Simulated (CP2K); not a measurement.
# A workflow on CH4Se (SMILES C[SeH])

Wanted: energy and gradient (singlet CH4Se, PBE/DZVP-MOLOPT-SR-GTH), then energy and gradient (doublet CH4Se+, UPBE/DZVP-MOLOPT-SR-GTH), then energy and gradient (singlet CH4Se, PBE/DZVP-MOLOPT-SR-GTH), then energy and forces (doublet CH4Se+, UPBE/DZVP-MOLOPT-SR-GTH), then energy and gradient (singlet CH4Se, PBE/DZVP-MOLOPT-SR-GTH), then energy and gradient (doublet CH4Se+, UPBE/DZVP-MOLOPT-SR-GTH) of CH4Se. The setting varied is the rel cutoff. 

Program for the calculation: CP2K 2026.2.

6 further runs of the same task are left out: 1 that didn't finish, 5 set aside as unsound or not needed.

## (1) The system as given

The species is CH4Se (6 atoms), meant as a singlet with charge 0. SMILES: `C[SeH]`. The coordinates come from a PBE0-D4/def2-TZVP relaxation.

Bond lengths: C1–Se2 1.949 Å, C1–H3 1.087 Å, C1–H4 1.089 Å, C1–H5 1.088 Å, Se2–H6 1.468 Å. Angles: C1–Se2–H6 95.4°, Se2–C1–H3 110.6°, Se2–C1–H4 106.0°, Se2–C1–H5 110.6°, H3–C1–H4 109.3°, H3–C1–H5 110.9°, H4–C1–H5 109.3°.

## (2) Energy and gradient at PBE/DZVP-MOLOPT-SR-GTH (core potential) (run 1)

job.inp reads:

```
&force_eval
   method Quickstep
   &dft
      basis_set_file_name BASIS_MOLOPT
      potential_file_name GTH_POTENTIALS
      &qs
         method GPW
         eps_default 1.0E-10
      &end
      &mgrid
         cutoff 400
         rel_cutoff 40
         ngrids 4
      &end
      &poisson
         periodic NONE
         poisson_solver MULTIPOLE
      &end
      ! SCF settings
      &scf
         scf_guess ATOMIC
         eps_scf 1.0E-06
         max_scf 30
         &ot
            minimizer DIIS
            preconditioner FULL_SINGLE_INVERSE
         &end
         &outer_scf
            eps_scf 1.0E-06
            max_scf 5
         &end
      &end
      &xc
         &xc_functional
            &gga_x_pbe
            &end
            &gga_c_pbe
            &end
         &end
      &end
      ! extra output
      &print
         &moments
            periodic F
            reference COM
            max_moment 1
         &end
         &mo_cubes
            nlumo 1
            nhomo -1
            write_cube F
         &end
         &hirshfeld OFF
         &end
      &end
   &end
   ! atoms, cell and kinds
   &subsys
      &cell
         abc 9.1 9.9 9.5
         periodic NONE
      &end
      &coord
         UNIT bohr
         C     -0.2539792    -0.6680182    -0.7441741
         Se     1.6143930     0.4852817     2.2123024
         H     -2.2637029    -0.7808348    -0.3303241
         H      0.4609042    -2.5511303    -1.1663390
         H      0.0969430     0.5676737    -2.3483627
         H      0.3454419     2.9472169     2.3768975
      &end
      &topology
         &center_coordinates
         &end
      &end
      &kind C
         basis_set DZVP-MOLOPT-SR-GTH-q4
         potential GTH-PBE-q4
      &end
      &kind Se
         basis_set DZVP-MOLOPT-SR-GTH-q6
         potential GTH-PBE-q6
      &end
      &kind H
         basis_set DZVP-MOLOPT-SR-GTH-q1
         potential GTH-PBE-q1
      &end
   &end
   &print
      &forces ON
      &end
   &end
&end

&global
   project_name job
   run_type ENERGY_FORCE
   print_level MEDIUM
&end
```

Started as:

```
$ OMP_NUM_THREADS=2 cp2k.psmp job.inp > job.out
```

The program printed, cut to the lines that bear on the results:

```text
CP2K| version string:                                       CP2K version 2026.2
[...]
 GLOBAL| Method name                                                        CP2K
[...]
 GLOBAL| Run type                                                   ENERGY_FORCE
[...]
 DFT| Spin restricted Kohn-Sham (RKS) calculation                            RKS
 DFT| Multiplicity                                                             1
[...]
 DFT| Charge                                                                   0
[...]
 FUNCTIONAL| GGA_X_PBE:
[...]
 FUNCTIONAL| GGA_C_PBE:
[...]
 QS| Method:                                                                 GPW
[...]
 QS| Density cutoff [a.u.]:                                                200.0
[...]
 QS| Relative density cutoff [a.u.]:                                        20.0
[...]
                             - Atoms:                                          6
[...]
                             - Spherical basis functions:                     46
[...]
 Number of electrons:                                                         14
[...]
     1 OT DIIS     0.80E-01    0.5     0.17965858       -16.2938211633 -1.63E+01
[...]
    27 OT DIIS     0.80E-01    0.6     0.00000090       -17.4654137339 -6.74E-11
  *** SCF run converged in    27 steps ***
[...]
  Overlap energy of the core charge distribution:               0.00000188636591
  Self energy of the core charge distribution:                -38.88947729922241
  Core Hamiltonian energy:                                     10.62857493283009
  Hartree energy:                                              16.01537661855757
  Exchange-correlation energy:                                 -5.21988987240247
  Total energy:                                               -17.46541373387130
[...]
                     Mulliken Population Analysis
 #  Atom  Element  Kind  Atomic population                           Net charge
       1     C        1          4.287521                             -0.287521
       2     Se       2          6.055988                             -0.055988
       3     H        3          0.913215                              0.086785
       4     H        3          0.912075                              0.087925
       5     H        3          0.913451                              0.086549
       6     H        3          0.917751                              0.082249
 # Total charge                             14.000000                  0.000000
[...]
  Dipole moment [Debye]
    X= -0.7894728E+00 Y=  0.8695211E-01 Z= -0.8578588E+00  Total=      1.1690807
[...]
 HOMO - LUMO gap [eV] :    4.979972
[...]
 ENERGY| Total FORCE_EVAL ( QS ) energy [hartree]            -17.465413733908346
 FORCES| Atomic forces [hartree/bohr]
 FORCES|   Atom     x               y               z               |f|
 FORCES|      1 -3.76107577E-03 -1.12778024E-03 -5.16631910E-03   6.48910103E-03
 FORCES|      2  8.21019925E-03 -7.86753986E-05  9.49199972E-03   1.25503633E-02
 FORCES|      3 -3.86525308E-03 -4.95636248E-04  1.69021041E-04   3.90056468E-03
 FORCES|      4  1.10628509E-03 -3.55756807E-03 -1.13131917E-03   3.89358965E-03
 FORCES|      5  3.05774769E-04  1.80573820E-03 -3.37809832E-03   3.84262110E-03
 FORCES|      6 -1.99451343E-03  3.43632769E-03  7.19873795E-06   3.97322081E-03
 FORCES| Sum     1.41683166E-06 -1.75940761E-05 -7.51708676E-06
 FORCES| Total atomic force                                       1.91850338E-05
[...]
```

Run time: 18 s. Hardware: 2 threads of Arm Neoverse V1, shared host; peak memory 0.76 GiB.

## (3) The doublet cation: energy and gradient at UPBE/DZVP-MOLOPT-SR-GTH (core potential) (run 2)

qs.inp reads:

```
&GLOBAL
  PROJECT_NAME qs
  RUN_TYPE ENERGY_FORCE
  PRINT_LEVEL MEDIUM
&END

&FORCE_EVAL
  METHOD QS
  &DFT
    BASIS_SET_FILE_NAME BASIS_MOLOPT
    POTENTIAL_FILE_NAME GTH_POTENTIALS
    CHARGE 1
    MULTIPLICITY 2
    UKS T
    &QS
      METHOD GPW
      EPS_DEFAULT 1.0E-10
    &END
    # plane-wave cutoff in Ry
    &MGRID
      CUTOFF 400
      REL_CUTOFF 40
      NGRIDS 4
    &END
    &POISSON
      PERIODIC NONE
      POISSON_SOLVER MULTIPOLE
    &END
    &SCF
      SCF_GUESS ATOMIC
      EPS_SCF 1.0E-06
      MAX_SCF 40
      &OT
        MINIMIZER CG
        PRECONDITIONER FULL_ALL
      &END
      &OUTER_SCF
        EPS_SCF 1.0E-06
        MAX_SCF 5
      &END
    &END
    # exchange and correlation
    &XC
      &XC_FUNCTIONAL
        &GGA_X_PBE
        &END
        &GGA_C_PBE
        &END
      &END
    &END
    &PRINT
      &MOMENTS
        PERIODIC F
        REFERENCE COM
        MAX_MOMENT 1
      &END
      &MO_CUBES
        NLUMO 3
        NHOMO -1
        WRITE_CUBE F
      &END
      &HIRSHFELD OFF
      &END
    &END
  &END
  &SUBSYS
    &CELL
      ABC 9.1 9.9 9.5
      PERIODIC NONE
    &END
    &COORD
      UNIT bohr
      C     -0.2539792    -0.6680182    -0.7441741
      Se     1.6143930     0.4852817     2.2123024
      H     -2.2637029    -0.7808348    -0.3303241
      H      0.4609042    -2.5511303    -1.1663390
      H      0.0969430     0.5676737    -2.3483627
      H      0.3454419     2.9472169     2.3768975
    &END
    &TOPOLOGY
      &CENTER_COORDINATES
      &END
    &END
    &KIND C
      BASIS_SET DZVP-MOLOPT-SR-GTH-q4
      POTENTIAL GTH-PBE-q4
    &END
    &KIND Se
      BASIS_SET DZVP-MOLOPT-SR-GTH-q6
      POTENTIAL GTH-PBE-q6
    &END
    &KIND H
      BASIS_SET DZVP-MOLOPT-SR-GTH-q1
      POTENTIAL GTH-PBE-q1
    &END
  &END
  &PRINT
    &FORCES ON
    &END
  &END
&END
```

Started as:

```
$ OMP_NUM_THREADS=2 cp2k.psmp -i qs.inp > qs.out 2>&1
```

The program printed, cut to the lines that bear on the results:

```text
CP2K| version string:                                       CP2K version 2026.2
[...]
 GLOBAL| Method name                                                        CP2K
[...]
 GLOBAL| Run type                                                   ENERGY_FORCE
[...]
 DFT| Spin unrestricted (spin-polarized) Kohn-Sham calculation               UKS
 DFT| Multiplicity                                                             2
[...]
 DFT| Charge                                                                   1
[...]
 FUNCTIONAL| GGA_X_PBE:
[...]
 FUNCTIONAL| GGA_C_PBE:
[...]
 QS| Method:                                                                 GPW
[...]
 QS| Density cutoff [a.u.]:                                                200.0
[...]
 QS| Relative density cutoff [a.u.]:                                        20.0
[...]
                             - Atoms:                                          6
[...]
                             - Spherical basis functions:                     46
[...]
 Number of electrons:                                                          7
[...]
     1 OT CG       0.15E+00    1.0     0.11508916       -15.9546420270 -1.60E+01
[...]
    32 OT CG       0.16E+00    1.1     0.00000075       -17.1429401806 -8.52E-11
  *** SCF run converged in    32 steps ***
[...]
  Overlap energy of the core charge distribution:               0.00000188636591
  Self energy of the core charge distribution:                -38.88947729922241
  Core Hamiltonian energy:                                     10.27715400114746
  Hartree energy:                                              16.38893743833106
  Exchange-correlation energy:                                 -4.91955620722029
  Total energy:                                               -17.14294018059827
[...]
  Dipole moment [Debye]
    X= -0.1425272E+01 Y=  0.3085060E+00 Z= -0.1456034E+01  Total=      2.0607308
[...]
 HOMO - LUMO gap [eV] :    2.890134
[...]
 ENERGY| Total FORCE_EVAL ( QS ) energy [hartree]            -17.142940180629662
[...]
```

It took 58 s on 2 threads of Arm Neoverse V1, shared host; peak memory 0.95 GiB.

Runs 3 to 5 aren't shown in full; the table further down has their settings and results.

## (4) The doublet cation: energy and forces at UPBE/DZVP-MOLOPT-SR-GTH (core potential) (run 6)

qs.inp reads:

```
&GLOBAL
   PROJECT qs
   RUN_TYPE ENERGY_FORCE
   PRINT_LEVEL MEDIUM
&END GLOBAL

&FORCE_EVAL
   METHOD QUICKSTEP
   &DFT
      BASIS_SET_FILE_NAME BASIS_MOLOPT
      POTENTIAL_FILE_NAME GTH_POTENTIALS
      CHARGE 1
      MULTIPLICITY 2
      LSD T
      ! Quickstep
      &QS
         METHOD GPW
         EPS_DEFAULT 1.0E-10
      &END QS
      &MGRID
         CUTOFF 400
         REL_CUTOFF 80
         NGRIDS 4
      &END MGRID
      ! no periodic images
      &POISSON
         PERIODIC NONE
         POISSON_SOLVER MULTIPOLE
      &END POISSON
      &SCF
         SCF_GUESS ATOMIC
         EPS_SCF 1.0E-06
         MAX_SCF 40
         &OT ON
            MINIMIZER CG
            PRECONDITIONER FULL_ALL
         &END OT
         &OUTER_SCF
            EPS_SCF 1.0E-06
            MAX_SCF 5
         &END OUTER_SCF
      &END SCF
      ! functional
      &XC
         &XC_FUNCTIONAL
            &GGA_X_PBE
            &END GGA_X_PBE
            &GGA_C_PBE
            &END GGA_C_PBE
         &END XC_FUNCTIONAL
      &END XC
      ! extra output
      &PRINT
         &MOMENTS
            PERIODIC F
            REFERENCE COM
            MAX_MOMENT 1
         &END MOMENTS
         &MO_CUBES
            NLUMO 3
            NHOMO -1
            WRITE_CUBE F
         &END MO_CUBES
         &HIRSHFELD OFF
         &END HIRSHFELD
      &END PRINT
   &END DFT
   ! atoms, cell and kinds
   &SUBSYS
      ! box in angstrom
      &CELL
         ABC [angstrom] 9.1 9.9 9.5
         PERIODIC NONE
      &END CELL
      &COORD
         UNIT bohr
         C     -0.2539792    -0.6680182    -0.7441741
         Se     1.6143930     0.4852817     2.2123024
         H     -2.2637029    -0.7808348    -0.3303241
         H      0.4609042    -2.5511303    -1.1663390
         H      0.0969430     0.5676737    -2.3483627
         H      0.3454419     2.9472169     2.3768975
      &END COORD
      &TOPOLOGY
         &CENTER_COORDINATES
         &END CENTER_COORDINATES
      &END TOPOLOGY
      &KIND C
         BASIS_SET DZVP-MOLOPT-SR-GTH-q4
         POTENTIAL GTH-PBE-q4
      &END KIND
      &KIND Se
         BASIS_SET DZVP-MOLOPT-SR-GTH-q6
         POTENTIAL GTH-PBE-q6
      &END KIND
      &KIND H
         BASIS_SET DZVP-MOLOPT-SR-GTH-q1
         POTENTIAL GTH-PBE-q1
      &END KIND
   &END SUBSYS
   ! extra output
   &PRINT
      &FORCES ON
      &END FORCES
   &END PRINT
&END FORCE_EVAL
```

Started as:

```
$ OMP_NUM_THREADS=2 cp2k.psmp -i qs.inp > qs.out 2>&1
```

The program printed, cut to the lines that bear on the results:

```text
CP2K| version string:                                       CP2K version 2026.2
[...]
 GLOBAL| Method name                                                        CP2K
[...]
 GLOBAL| Run type                                                   ENERGY_FORCE
[...]
 DFT| Spin unrestricted (spin-polarized) Kohn-Sham calculation               UKS
 DFT| Multiplicity                                                             2
[...]
 DFT| Charge                                                                   1
[...]
 FUNCTIONAL| GGA_X_PBE:
[...]
 FUNCTIONAL| GGA_C_PBE:
[...]
 QS| Method:                                                                 GPW
[...]
 QS| Density cutoff [a.u.]:                                                200.0
[...]
 QS| Relative density cutoff [a.u.]:                                        40.0
[...]
                             - Atoms:                                          6
[...]
                             - Spherical basis functions:                     46
[...]
 Number of electrons:                                                          7
[...]
     1 OT CG       0.15E+00    1.0     0.11508916       -15.9546422023 -1.60E+01
[...]
    32 OT CG       0.16E+00    1.1     0.00000075       -17.1429403047 -8.63E-11
  *** SCF run converged in    32 steps ***
[...]
  Overlap energy of the core charge distribution:               0.00000188636591
  Self energy of the core charge distribution:                -38.88947729922241
  Core Hamiltonian energy:                                     10.27715387259700
  Hartree energy:                                              16.38893737294373
  Exchange-correlation energy:                                 -4.91955613733527
  Total energy:                                               -17.14294030465105
[...]
  Dipole moment [Debye]
    X= -0.1425271E+01 Y=  0.3085085E+00 Z= -0.1456033E+01  Total=      2.0607303
[...]
 HOMO - LUMO gap [eV] :    2.890134
[...]
 ENERGY| Total FORCE_EVAL ( QS ) energy [hartree]            -17.142940304683183
[...]
```

It took 59 s on 2 threads of Arm Neoverse V1, shared host; peak memory 0.95 GiB.

## (5) All runs side by side

| run | level | rel cutoff | iteration cap | partner | energy (Eh) | HOMO energy (eV) | LUMO energy (eV) | largest force (eV/Å) | wall time |
| --- | --- | --- | --- | --- | --- | --- | --- | --- | --- |
| 1 | PBE/DZVP-MOLOPT-SR-GTH (core potential) | 40 | 30 | base | -17.465414 | -5.10 | -0.12 | 0.645 | 18 s |
| 2 | UPBE/DZVP-MOLOPT-SR-GTH (core potential) | 40 | 40 | cation | -17.142940 | -14.08 | -12.33 | 0.672 | 58 s |
| 3 | PBE/DZVP-MOLOPT-SR-GTH (core potential) | 60 | 30 | base | -17.465414 | -5.10 | -0.12 | 0.645 | 18 s |
| 4 | UPBE/DZVP-MOLOPT-SR-GTH (core potential) | 60 | 40 | cation | -17.142940 | -14.08 | -12.33 | 0.672 | 58 s |
| 5 | PBE/DZVP-MOLOPT-SR-GTH (core potential) | 80 | 30 | base | -17.465414 | -5.10 | -0.12 | 0.645 | 18 s |
| 6 | UPBE/DZVP-MOLOPT-SR-GTH (core potential) | 80 | 40 | cation | -17.142940 | -14.08 | -12.33 | 0.672 | 59 s |

## (6) Summary of results

| quantity | value |
| --- | --- |
| doublet cation, run 6: total energy | -17.14294 Eh |
| doublet cation, run 6: HOMO energy (highest over α and β) | -14.08 eV |
| doublet cation, run 6: LUMO energy (lowest over α and β) | -12.33 eV |
| doublet cation, run 6: ⟨S²⟩ | 0.753 |
| doublet cation, run 6: largest force on an atom | 0.672 eV/Å |
| vertical ionisation energy (to the doublet cation) (run 1, rel cutoff 40) | 8.775 eV |
| vertical ionisation energy (to the doublet cation) (run 3, rel cutoff 60) | 8.775 eV |
| vertical ionisation energy (to the doublet cation) (run 5, rel cutoff 80) | 8.775 eV |

**Reading.** The vertical ionisation energy comes to 8.77 eV (202 kcal/mol). The negative HOMO energy of the first species, 5.10 eV, lies 3.67 eV below that difference. The vertical ionisation energy comes to 8.77 eV (847 kJ/mol). All runs together took 3.8 min, the longest 59 s.
